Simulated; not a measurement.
# Zr2Br: the cost of one run

Method: DFT PBE, scalar-relativistic, plane waves, PAW.

## Step 1: The structure to begin with

It takes space group I4/mmm (No. 139, tetragonal). Conventional cell: a = 4.586 Å, b = 4.586 Å, c = 6.334 Å, α = 90.00°, β = 90.00°, γ = 90.00°. Zr (site symmetry -4m2) is surrounded by 4 Br at 2.79 Å and 6 Zr at 3.17 to 3.24 Å. Around Br (site symmetry 4/mmm) lie 8 Zr at 2.79 Å.

As a file:

```xyz
3
Lattice="-2.2929 2.2929 3.1670 2.2929 -2.2929 3.1670 2.2929 2.2929 -3.1670" Properties=species:S:1:pos:R:3 pbc="T T T"
Zr    2.2929    0.0000    1.5835
Zr    0.0000    2.2929    1.5835
Br    0.0000    0.0000    0.0000
```

The cell is invented: species swapped into a database cell of Ag2Se (I4/mmm, No. 139), with Zr on the Ag sites and Br on the Se sites. The dimensions are guesses.

## Step 2: The guess as it stands, on a coarse mesh

Input file input.yaml:

```yaml
crystal:
  lattice:
    - [-2.29287032, 2.29287032, 3.16702749]
    - [2.29287032, -2.29287032, 3.16702749]
    - [2.29287032, 2.29287032, -3.16702749]
  atoms:
    - { symbol: Zr, position: [0.25, 0.75, 0.5] }
    - { symbol: Zr, position: [0.75, 0.25, 0.5] }
    - { symbol: Br, position: [0.0, 0.0, 0.0] }
basis:
  ecutwfc: 420
kpoints:
  mp_grid: { grid: [6, 6, 6] }
hamiltonian:
  xc: pbe
scf:
  occupations: { method: gaussian, width: 0.1 }
  lower_state_search: "off"
output:
  forces: true
  stress: true
  eigenvalues: true
```

Launch:

```
$ dft run input.yaml --threads 1 --pin off --max-ram 2560MiB --backend cpu --events-out ev --progress --plain --runs-dir out
```

What time and memory should one allow on 1 thread of Arm Neoverse V1, shared host?

About 2.5 s, with a peak of 0.34 GiB.
